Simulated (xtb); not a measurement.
# C3H5FSe (SMILES FC1C[Se]C1) at GFN1-xTB

What is the energy change on altering one bond length of C3H5FSe at GFN1-xTB? 

The calculation is run with xtb 6.7.1.

15 further runs of the same task are left out: 15 set aside as unsound or not needed.

## Step 1: The structure to begin with

C3H5FSe: 10 atoms, total charge 0, spin state singlet. As SMILES, `FC1C[Se]C1`. Geometry: a GFN2-xTB relaxation, a rough one for these elements and not checked as a minimum.

Bond lengths: F1–C2 1.375 Å, C2–C3 1.524 Å, C3–Se4 1.981 Å, C2–C5 1.524 Å, Se4–C5 1.981 Å, C2–H6 1.095 Å, C3–H7 1.089 Å, C3–H8 1.087 Å, C5–H9 1.089 Å, C5–H10 1.087 Å. Some angles: F1–C2–C3 113.2°, F1–C2–C5 113.3°, C3–C2–C5 99.4°, C2–C3–Se4 91.3°, C3–Se4–C5 71.9°, C2–C5–Se4 91.3°, F1–C2–H6 106.3°, C3–C2–H6 112.4°, C5–C2–H6 112.4°, C2–C3–H7 111.9°.

## Step 2: Energy and gradient at GFN1-xTB

Input file coord:

```
$coord angs
    -1.4290200    -0.0013400     1.1844300  F
    -0.1576200     0.0430600     0.6634400  C
     0.1855000    -1.1718100    -0.1898400  C
     1.1672000    -0.0412000    -1.4873000  Se
     0.0279100     1.1402500    -0.3774300  C
     0.5199800     0.1584500     1.5158700  H
    -0.6986100    -1.5992400    -0.6611100  H
     0.7792400    -1.9462700     0.2887600  H
    -0.9005600     1.3632300    -0.9015200  H
     0.5059600     2.0548500    -0.0353000  H
$end
```

Started as:

```bash
$ xtb --grad --json -c 0 --gfn 1 --parallel 1 -- coord | tee out.txt
```

What it wrote:

```text
* xtb version 6.7.1
[...]
          :  # basis functions                  36          :
[...]
          :  # electrons                        30          :
[...]
          :  Hamiltonian                  GFN1-xTB          :
[...]
          :  net charge                          0          :
          :  unpaired electrons                  0          :
[...]
   *** convergence criteria satisfied after 9 iterations ***
[...]
         ::                     SUMMARY                     ::
         :::::::::::::::::::::::::::::::::::::::::::::::::::::
         :: total energy             -17.512903175390 Eh    ::
         :: gradient norm              0.017539934404 Eh/a0 ::
         :: HOMO-LUMO gap              3.833035709128 eV    ::
         ::.................................................::
         :: SCC energy               -17.632586858517 Eh    ::
         :: -> electrostatic           0.022180756908 Eh    ::
         :: repulsion energy           0.123058004606 Eh    ::
         :: dispersion energy         -0.003374321479 Eh    ::
         :: halogen bond corr.         0.000000000000 Eh    ::
         :: add. restraining           0.000000000000 Eh    ::
         :: total charge               0.000000000000 e     ::
         :::::::::::::::::::::::::::::::::::::::::::::::::::::
[...]
        15        2.0000           -0.3928040             -10.6887 (HOMO)
        16                         -0.2519425              -6.8557 (LUMO)
[...]
     #   Z sym  total        # sym  WBO       # sym  WBO       # sym  WBO
 ---------------------------------------------------------------------------
     1   9 F    0.997 --     2 C    0.890
     2   6 C    3.878 --     5 C    1.018     3 C    1.018     6 H    0.971
                             1 F    0.890
     3   6 C    3.991 --     2 C    1.018     8 H    0.992     7 H    0.991
                             4 Se   0.958
     4  34 Se   1.929 --     5 C    0.958     3 C    0.958
     5   6 C    3.991 --     2 C    1.018    10 H    0.992     9 H    0.991
                             4 Se   0.958
     6   1 H    1.017 --     2 C    0.971
     7   1 H    1.011 --     3 C    0.991
     8   1 H    1.010 --     3 C    0.992
     9   1 H    1.011 --     5 C    0.991
    10   1 H    1.010 --     5 C    0.992
[...]
          | TOTAL ENERGY              -17.512903175390 Eh   |
          | GRADIENT NORM               0.017539934404 Eh/α |
          | HOMO-LUMO GAP               3.833035709128 eV   |
           -------------------------------------------------
[...]
```

Standard error:

```text
normal termination of xtb
```

Wall time 0.043 s (1 thread of Intel Xeon Platinum 8259CL at 2.50GHz (Skylake/Cascade Lake), shared host).

## Step 3: The distorted shape

Input file mol.coord:

```
$coord
     -3.421169624653     -0.027701495261      2.533578491999  f
     -0.297858631764      0.081371606926      1.253719900122  c
      0.350544196118     -2.214399970098     -0.358745607499  c
      2.205688332663     -0.077856716335     -2.810589665156  se
      0.052742256138      2.154760213605     -0.713239331218  c
      0.982619790283      0.299427104447      2.864579140536  h
     -1.320181567925     -3.022125607547     -1.249316838251  h
      1.472550185353     -3.677917264575      0.545677315747  h
     -1.701811758793      2.576131344874     -1.703625895873  h
      0.956125830016      3.883103727187     -0.066707332199  h
$end
```

Started as:

```bash
$ xtb mol.coord -u 0 --gfn 1 --grad -P 1 | tee out.txt
```

What it wrote:

```text
* xtb version 6.7.1
[...]
          :  # basis functions                  36          :
[...]
          :  # electrons                        30          :
[...]
          :  Hamiltonian                  GFN1-xTB          :
[...]
          :  net charge                          0          :
          :  unpaired electrons                  0          :
[...]
   *** convergence criteria satisfied after 10 iterations ***
[...]
         ::                     SUMMARY                     ::
         :::::::::::::::::::::::::::::::::::::::::::::::::::::
         :: total energy             -17.463096583894 Eh    ::
         :: gradient norm              0.098738461797 Eh/a0 ::
         :: HOMO-LUMO gap              3.200101520268 eV    ::
         ::.................................................::
         :: SCC energy               -17.576435026332 Eh    ::
         :: -> electrostatic           0.040639935449 Eh    ::
         :: repulsion energy           0.116698296354 Eh    ::
         :: dispersion energy         -0.003359853915 Eh    ::
         :: halogen bond corr.         0.000000000000 Eh    ::
         :: add. restraining           0.000000000000 Eh    ::
         :: total charge              -0.000000000000 e     ::
         :::::::::::::::::::::::::::::::::::::::::::::::::::::
[...]
        15        2.0000           -0.4089976             -11.1294 (HOMO)
        16                         -0.2913960              -7.9293 (LUMO)
[...]
     #   Z sym  total        # sym  WBO       # sym  WBO       # sym  WBO
 ---------------------------------------------------------------------------
     1   9 f    0.880 --     2 c    0.750
     2   6 c    3.876 --     5 c    1.059     3 c    1.059     6 h    0.979
                             1 f    0.750
     3   6 c    3.987 --     2 c    1.059     8 h    0.989     7 h    0.984
                             4 se   0.928
     4  34 se   1.938 --     3 c    0.928     5 c    0.928
     5   6 c    3.987 --     2 c    1.059    10 h    0.989     9 h    0.984
                             4 se   0.928
     6   1 h    1.016 --     2 c    0.979
     7   1 h    1.011 --     3 c    0.984
     8   1 h    1.009 --     3 c    0.989
     9   1 h    1.011 --     5 c    0.984
    10   1 h    1.009 --     5 c    0.989
[...]
          | TOTAL ENERGY              -17.463096583894 Eh   |
          | GRADIENT NORM               0.098738461797 Eh/α |
          | HOMO-LUMO GAP               3.200101520268 eV   |
           -------------------------------------------------
[...]
```

Standard error:

```text
normal termination of xtb
```

Run time: 0.043 s. Hardware: 1 thread of Intel Xeon Platinum 8259CL at 2.50GHz (Skylake/Cascade Lake), shared host.

## Step 4: Outcome

At GFN1-xTB:

| quantity | value |
| --- | --- |
| first shape: total energy | -17.51290 Eh |
| first shape: dipole moment | 1.77 D |
| first shape: HOMO energy | -10.69 eV |
| first shape: LUMO energy | -6.86 eV |
| first shape: HOMO–LUMO gap | 3.83 eV |
| first shape: dispersion energy | -8.86 kJ/mol |
| first shape: largest force on an atom | 0.645 eV/Å |
| distorted shape: total energy | -17.46310 Eh |
| distorted shape: dipole moment | 3.76 D |
| distorted shape: HOMO energy | -11.13 eV |
| distorted shape: LUMO energy | -7.93 eV |
| distorted shape: HOMO–LUMO gap | 3.20 eV |
| distorted shape: dispersion energy | -8.82 kJ/mol |
| distorted shape: largest force on an atom | 4.470 eV/Å |
| energy change with the F1–C2 bond stretched from 1.375 to 1.787 Å | 1.355 eV |

With the F1–C2 bond stretched from 1.375 to 1.787 Å the energy rises by 1.36 eV (131 kJ/mol). The first shape isn't relaxed at this level, so the change isn't measured from a minimum. The largest force (first shape) is 0.65 eV/Å: the shape isn't a stationary point for this species at this level. Mulliken charges (first shape) run from -0.30 on F1 to +0.23 on C2. Mulliken charges (distorted shape) run from -0.38 on F1 to +0.18 on C2.
